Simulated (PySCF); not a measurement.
# TbCl₆ (-3): ligand-field states, part 2 of 2

PySCF 2.14.0. Atoms count from 0. Earlier steps stand in the parts before.

## Step 5: Ligand-field states: state-averaged CASSCF (axial bond length × 1.05) in water

What the job is given:

```
{"job": {"kind": "lf", "basis": {"metal": "x2c-TZVPall", "ligand": "x2c-SVPall"}, "nevpt": false, "solvent": "water", "roots": {"7": 7, "5": 140, "3": 113, "1": 123}, "reuse": true}, "charge": -3, "metal": "Tb", "open_shell": "f8"}
Tb     0.000000     0.000000     0.000000
Cl     0.000000     0.000000     2.764700
Cl     0.000000     0.000000    -2.764700
Cl     2.633000     0.000000     0.000000
Cl    -2.633000     0.000000     0.000000
Cl     0.000000     2.633000     0.000000
Cl    -0.000000    -2.633000     0.000000
```

With the program's defaults for keys left out, this is: state-averaged CASSCF of the metal f shell, state-interaction spin-orbit coupling.

Output:

```text
basis functions 212, electrons 170, active (8e, 7o)
start from the orbitals of the previous structure
stage 1: DIIS on the effective Fock matrix, level shift 0.30
cycle   1  E = -14468.5942858995  dE = -1.447e+04  max|g| = 1.926e+01
cycle   2  E = -14469.9978429141  dE = -1.404e+00  max|g| = 4.467e-01
cycle   3  E = -14469.6144349237  dE =  3.834e-01  max|g| = 7.560e-01
cycle   4  E = -14469.5606215871  dE =  5.381e-02  max|g| = 7.755e-01
cycle   5  E = -14469.8587177147  dE = -2.981e-01  max|g| = 4.224e-01
cycle   6  E = -14470.0725401611  dE = -2.138e-01  max|g| = 1.268e-01
cycle   7  E = -14468.9449541038  dE =  1.128e+00  max|g| = 1.086e+00
cycle   8  E = -14467.5436773147  dE =  1.401e+00  max|g| = 1.693e+00
cycle   9  E = -14466.0343964093  dE =  1.509e+00  max|g| = 2.116e+00
cycle  10  E = -14465.0175006193  dE =  1.017e+00  max|g| = 2.378e+00
cycle  11  E = -14464.3852098921  dE =  6.323e-01  max|g| = 2.510e+00
cycle  12  E = -14463.9039827216  dE =  4.812e-01  max|g| = 2.615e+00
cycle  13  E = -14463.2720893345  dE =  6.319e-01  max|g| = 2.714e+00
cycle  14  E = -14463.1809994791  dE =  9.109e-02  max|g| = 2.749e+00
cycle  15  E = -14463.4119327378  dE = -2.309e-01  max|g| = 2.717e+00
stage 2: quasi-Newton rotations from the point of smallest gradient
cycle  17  E = -14470.1217178883  dE = -4.918e-02  max|g| = 1.699e-01
cycle  18  E = -14470.1308995824  dE = -9.182e-03  max|g| = 5.630e-02
cycle  19  E = -14470.1317996696  dE = -9.001e-04  max|g| = 4.799e-03
cycle  20  E = -14470.1318391090  dE = -3.944e-05  max|g| = 1.270e-03
cycle  21  E = -14470.1318411446  dE = -2.036e-06  max|g| = 1.259e-04
cycle  22  E = -14470.1318412359  dE = -9.134e-08  max|g| = 4.130e-05
cycle  23  E = -14470.1318412409  dE = -5.002e-09  max|g| = 1.007e-05
cycle  24  E = -14470.1318412412  dE = -2.419e-10  max|g| = 2.282e-06
converged average energy = -14470.1318412412

 mult deg   label        CASSCF/cm-1   NEVPT2/cm-1
   7   1   7B1g                0.0
   7   2   7Eg               169.4
   7   1   7B2g              205.6
   7   1   7A2g              420.0
   7   2   7Eg               608.1
   5   1   5A1g            25358.8
   5   2   5Eg             25377.7
   5   1   5B1g            25429.5
   5   1   5B2g            25431.6
   5   1   5A1g            28800.0
   5   2   5Eg             28818.1
   5   1   5B1g            28829.1
   5   1   5A2g            28840.5
   5   1   5A1g            28855.7
   5   1   5B2g            28996.8
   5   2   5Eg             28999.8
   5   1   5A2g            29126.6
   5   2   5Eg             29144.1
   5   1   5B1g            29197.7
   5   1   5A1g            29198.2
   5   2   5Eg             29224.1
   5   1   5B2g            29233.0
   5   1   5B2g            30238.1
   5   2   5Eg             30267.3
   5   1   5A1g            30356.9
   5   2   5Eg             30366.4
   5   1   5B1g            30374.0
   5   1   5A2g            30428.6
   5   1   5A1g            30435.1
   5   1   5A2g            34843.4
   5   2   5Eg             34858.2
   5   1   5B1g            34907.5
   5   1   5A1g            34910.0
   5   2   5Eg             35085.5
   5   1   5B2g            35105.4
   5   1   5A2g            35228.1
   5   2   5Eg             35238.0
   5   2   5Eg             39902.6
   5   1   5B2g            39911.5
   5   1   5A2g            39920.8
   5   3   5T1g            39948.1
   5   1   5A1g            39960.5
   5   1   5B2g            39963.7
   5   2   5Eg             40023.0
   5   1   5B1g            40025.0
   5   1   5A1g            40028.5
   5   1   5A2g            40133.8
   5   2   5Eg             40164.3
   5   1   5B2g            40185.4
   5   1   5B1g            40197.0
   5   2   5Eg             40237.5
   5   1   5B2g            45372.4
   5   2   5Eg             45384.9
   5   3   5T1g            45395.4
   5   1   5A2g            45399.1
   5   1   5A1g            45410.0
   5   1   5A2g            45449.5
   5   2   5Eg             45471.2
   5   1   5B2g            45493.6
   5   1   5B1g            45513.0

spin-orbit levels / cm-1
      0.00  x1  7Eg 0.38 7B1g 0.33 7B2g 0.12
      8.28  x2  7Eg 0.44 7B1g 0.30 7A2g 0.14
     17.18  x1  7Eg 0.48 7B1g 0.28 7A2g 0.19
     42.89  x1  7B1g 0.31 7B2g 0.25 7Eg 0.24
     90.83  x2  7B1g 0.26 7B2g 0.24 7Eg 0.22
    152.09  x1  7Eg 0.33 7B2g 0.24 7A2g 0.22
    185.51  x2  7Eg 0.25 7B2g 0.23 7A2g 0.23
    188.14  x1  7A2g 0.30 7Eg 0.24 7Eg 0.21
    327.70  x1  7Eg 0.71 7Eg 0.25
    331.06  x1  7Eg 0.71 7Eg 0.24
   2031.25  x1  7Eg 0.58 7B2g 0.18 7B1g 0.14
   2048.97  x2  7Eg 0.45 7B2g 0.23 7B1g 0.15
   2124.97  x1  7A2g 0.36 7B1g 0.31 7Eg 0.16
   2185.38  x1  7B2g 0.36 7A2g 0.31 7Eg 0.16
   2194.99  x2  7Eg 0.43 7B1g 0.24 7A2g 0.13
   2228.63  x1  7Eg 0.53 7Eg 0.44
   2229.13  x2  7Eg 0.34 7A2g 0.22 7B2g 0.20
   2255.97  x1  7Eg 0.49 7Eg 0.40 7B2g 0.06
   3379.22  x1  7B1g 0.47 7A2g 0.19 7B2g 0.15
   3392.05  x2  7Eg 0.30 7B1g 0.24 7B2g 0.16
   3409.39  x1  7Eg 0.75 7Eg 0.16 7B2g 0.03
   3425.45  x1  7Eg 0.30 7Eg 0.27 7B1g 0.25
   3435.48  x1  7B2g 0.36 7Eg 0.29 7Eg 0.22
   3595.55  x1  7Eg 0.55 7Eg 0.36 7B1g 0.05
   3598.03  x2  7Eg 0.38 7A2g 0.35 7Eg 0.11
   4429.18  x2  7Eg 0.33 7Eg 0.18 7A2g 0.17
   4447.50  x1  7Eg 0.30 7Eg 0.29 7B2g 0.21
   4471.55  x2  7Eg 0.26 7B2g 0.21 7B1g 0.20
   4511.54  x1  7Eg 0.46 7Eg 0.24 7B1g 0.16
   4526.45  x1  7Eg 0.34 7Eg 0.31 7A2g 0.21
```

Wall time 65 s (1 thread of Intel Xeon Platinum 8259CL at 2.50GHz, shared host); peak memory 0.93 GiB.

Warnings kept with the result: spin Hamiltonian not valid, low-lying orbital states.

In short:

```csv
quantity,value
spin-orbit constant ζ,1729 cm⁻¹
```

Powder susceptibility:

```
T (K)  χT (cm³ K/mol)  μ(eff)
    2           2.716    4.66
   20           9.655    8.79
  100          11.290    9.50
  300          11.670    9.66
```

## Step 6: Ligand-field states: state-averaged CASSCF (axial bond length × 1.1) in water

The job, as its differences from that of step 5:

```diff
@@ -2,4 +2,4 @@
 Tb     0.000000     0.000000     0.000000
-Cl     0.000000     0.000000     2.764700
-Cl     0.000000     0.000000    -2.764700
+Cl     0.000000     0.000000     2.896300
+Cl     0.000000     0.000000    -2.896300
 Cl     2.633000     0.000000     0.000000
```

Method: state-averaged CASSCF of the metal f shell, state-interaction spin-orbit coupling.

Output:

```text
basis functions 212, electrons 170, active (8e, 7o)
start from the orbitals of the previous structure
stage 1: DIIS on the effective Fock matrix, level shift 0.30
cycle   1  E = -14469.9355168623  dE = -1.447e+04  max|g| = 1.036e+01
cycle   2  E = -14470.0840496158  dE = -1.485e-01  max|g| = 1.918e-01
cycle   3  E = -14469.6525768783  dE =  4.315e-01  max|g| = 6.570e-01
cycle   4  E = -14468.4086225523  dE =  1.244e+00  max|g| = 1.363e+00
cycle   5  E = -14464.0988060869  dE =  4.310e+00  max|g| = 2.615e+00
cycle   6  E = -14461.4070746693  dE =  2.692e+00  max|g| = 3.149e+00
cycle   7  E = -14458.5026843355  dE =  2.904e+00  max|g| = 3.731e+00
cycle   8  E = -14458.8762713124  dE = -3.736e-01  max|g| = 3.679e+00
cycle   9  E = -14461.3035915891  dE = -2.427e+00  max|g| = 3.195e+00
cycle  10  E = -14462.2664997519  dE = -9.629e-01  max|g| = 3.007e+00
cycle  11  E = -14462.4631419843  dE = -1.966e-01  max|g| = 2.971e+00
cycle  12  E = -14460.7302443211  dE =  1.733e+00  max|g| = 3.297e+00
cycle  13  E = -14459.9184494241  dE =  8.118e-01  max|g| = 3.458e+00
cycle  14  E = -14467.5886153256  dE = -7.670e+00  max|g| = 1.627e+00
cycle  15  E = -14469.5600352709  dE = -1.971e+00  max|g| = 8.661e-01
stage 2: quasi-Newton rotations from the point of smallest gradient
cycle  17  E = -14470.1234103554  dE = -3.936e-02  max|g| = 9.252e-02
cycle  18  E = -14470.1263625284  dE = -2.952e-03  max|g| = 8.224e-02
cycle  19  E = -14470.1293463755  dE = -2.984e-03  max|g| = 3.530e-03
cycle  20  E = -14470.1293664342  dE = -2.006e-05  max|g| = 9.491e-04
cycle  21  E = -14470.1293680474  dE = -1.613e-06  max|g| = 2.188e-04
cycle  22  E = -14470.1293681167  dE = -6.929e-08  max|g| = 4.133e-05
cycle  23  E = -14470.1293681205  dE = -3.798e-09  max|g| = 8.761e-06
converged average energy = -14470.1293681205

 mult deg   label        CASSCF/cm-1   NEVPT2/cm-1
   7   1   7B1g                0.0
   7   2   7Eg               126.2
   7   1   7B2g              210.3
   7   1   7A2g              285.5
   7   2   7Eg               665.8
   5   1   5A1g            25321.9
   5   2   5Eg             25358.6
   5   1   5B1g            25461.4
   5   1   5B2g            25464.7
   5   1   5A1g            28806.4
   5   2   5Eg             28819.2
   5   1   5B1g            28826.3
   5   1   5A2g            28863.1
   5   1   5A1g            28877.7
   5   1   5B2g            28995.5
   5   2   5Eg             29001.0
   5   1   5A2g            29109.9
   5   2   5Eg             29141.5
   5   1   5B1g            29188.4
   5   1   5A1g            29188.7
   5   2   5Eg             29212.5
   5   1   5B2g            29227.2
   5   1   5B2g            30221.6
   5   2   5Eg             30265.2
   5   1   5A1g            30322.6
   5   2   5Eg             30357.4
   5   1   5B1g            30359.9
   5   1   5A2g            30471.3
   5   1   5A1g            30477.6
   5   1   5A2g            34844.1
   5   2   5Eg             34868.7
   5   1   5B1g            34912.1
   5   1   5A1g            34918.5
   5   2   5Eg             35080.1
   5   1   5B2g            35112.6
   5   1   5A2g            35212.6
   5   2   5Eg             35231.1
   5   1   5B2g            39896.2
   5   2   5Eg             39898.4
   5   1   5B1g            39905.3
   5   1   5A2g            39909.8
   5   1   5B2g            39957.5
   5   1   5A1g            39961.8
   5   2   5Eg             39964.9
   5   2   5Eg             40038.3
   5   1   5B1g            40044.8
   5   1   5A1g            40066.9
   5   1   5A2g            40097.0
   5   2   5Eg             40151.7
   5   1   5B2g            40185.9
   5   1   5B1g            40199.3
   5   2   5Eg             40301.2
   5   1   5B2g            45368.3
   5   2   5Eg             45380.9
   5   1   5B1g            45395.8
   5   1   5A2g            45399.4
   5   2   5Eg             45404.9
   5   1   5A1g            45423.3
   5   1   5A2g            45434.4
   5   2   5Eg             45467.7

spin-orbit levels / cm-1
      0.00  x1  7Eg 0.49 7B1g 0.26 7A2g 0.21
      2.57  x2  7Eg 0.47 7B1g 0.27 7A2g 0.19
      8.74  x1  7Eg 0.43 7B1g 0.28 7A2g 0.19
     81.30  x1  7B1g 0.31 7B2g 0.25 7Eg 0.25
    117.20  x2  7Eg 0.32 7B2g 0.22 7A2g 0.17
    130.42  x1  7Eg 0.37 7A2g 0.24 7B2g 0.23
    167.97  x1  7B2g 0.26 7Eg 0.24 7A2g 0.22
    202.46  x2  7Eg 0.31 7B2g 0.28 7B1g 0.22
    447.29  x1  7Eg 0.80 7Eg 0.17
    448.97  x1  7Eg 0.80 7Eg 0.16
   2036.94  x1  7Eg 0.60 7B2g 0.18 7B1g 0.15
   2056.77  x2  7Eg 0.45 7B2g 0.18 7B1g 0.18
   2111.19  x1  7A2g 0.36 7B1g 0.32 7Eg 0.16
   2184.65  x1  7B2g 0.36 7A2g 0.31 7Eg 0.15
   2221.81  x2  7A2g 0.32 7Eg 0.24 7Eg 0.18
   2268.18  x1  7Eg 0.54 7Eg 0.42
   2285.88  x2  7Eg 0.55 7B1g 0.23 7B2g 0.14
   2293.23  x1  7Eg 0.45 7Eg 0.45 7B2g 0.07
   3398.62  x1  7B1g 0.41 7B2g 0.23 7A2g 0.21
   3410.36  x2  7Eg 0.29 7B1g 0.24 7B2g 0.17
   3428.92  x1  7Eg 0.74 7Eg 0.16 7B2g 0.05
   3481.70  x1  7Eg 0.34 7B1g 0.25 7Eg 0.23
   3489.01  x1  7Eg 0.30 7B2g 0.28 7Eg 0.25
   3605.47  x1  7Eg 0.45 7Eg 0.44 7B1g 0.07
   3611.66  x2  7Eg 0.37 7A2g 0.36 7Eg 0.13
   4447.74  x2  7Eg 0.31 7B1g 0.20 7Eg 0.19
   4480.78  x1  7Eg 0.30 7Eg 0.26 7B2g 0.23
   4500.39  x2  7Eg 0.27 7B2g 0.22 7Eg 0.18
   4538.94  x1  7Eg 0.37 7Eg 0.28 7A2g 0.24
   4566.59  x1  7Eg 0.52 7Eg 0.19 7A2g 0.14
```

Wall time 62 s (1 thread of Intel Xeon Platinum 8259CL at 2.50GHz, shared host); peak memory 0.93 GiB.

Warnings kept with the result: spin Hamiltonian not valid, low-lying orbital states.

Key values:

```csv
quantity,value
spin-orbit constant ζ,1730 cm⁻¹
```

Powder susceptibility:

```
T (K)  χT (cm³ K/mol)  μ(eff)
    2           7.733    7.86
   20          10.118    8.99
  100          11.319    9.51
  300          11.674    9.66
```

## Step 7: The runs side by side

From the CASSCF states (cm⁻¹; the spread is that of the fitted one-electron ligand-field levels):

```csv
step,setting,ground state,next state,orbital spread,ζ,"μ(eff), 300 K"
2,as given,7A2g,7T2g at 201,512,1728,9.65
3,axial bond length × 0.9,7B1g,7B2g at 191,914,1724,9.63
4,axial bond length × 0.95,7B1g,7B2g at 196,697,1727,9.64
5,axial bond length × 1.05,7B1g,7Eg at 169,550,1729,9.66
6,axial bond length × 1.1,7B1g,7Eg at 126,611,1730,9.66
```

## Step 8: Summary of results

What follows sums up all 2 parts.

```
                                                                 quantity       value
           spin-orbit constant ζ (step 2, state-averaged CASSCF in water)   1728 cm⁻¹
        ground multiplicity, μ(eff) at 300 K (step 2, 6 donors at 2.63 Å)  7, 9.65 μB
ground multiplicity, μ(eff) at 300 K (step 3, 6 donors at 2.37 to 2.63 Å)  7, 9.63 μB
ground multiplicity, μ(eff) at 300 K (step 4, 6 donors at 2.50 to 2.63 Å)  7, 9.64 μB
ground multiplicity, μ(eff) at 300 K (step 5, 6 donors at 2.63 to 2.76 Å)  7, 9.66 μB
ground multiplicity, μ(eff) at 300 K (step 6, 6 donors at 2.63 to 2.90 Å)  7, 9.66 μB
```

**Reading.** In step 2, χT goes from 1.21 at 2 K to 11.66 cm³ K/mol at 300 K, as higher levels fill or mix in. The spread of the ligand-field levels runs from 512 cm⁻¹ (as given) to 914 cm⁻¹ (axial bond length × 0.9); μ(eff) at 300 K: 9.63 to 9.66 μB.
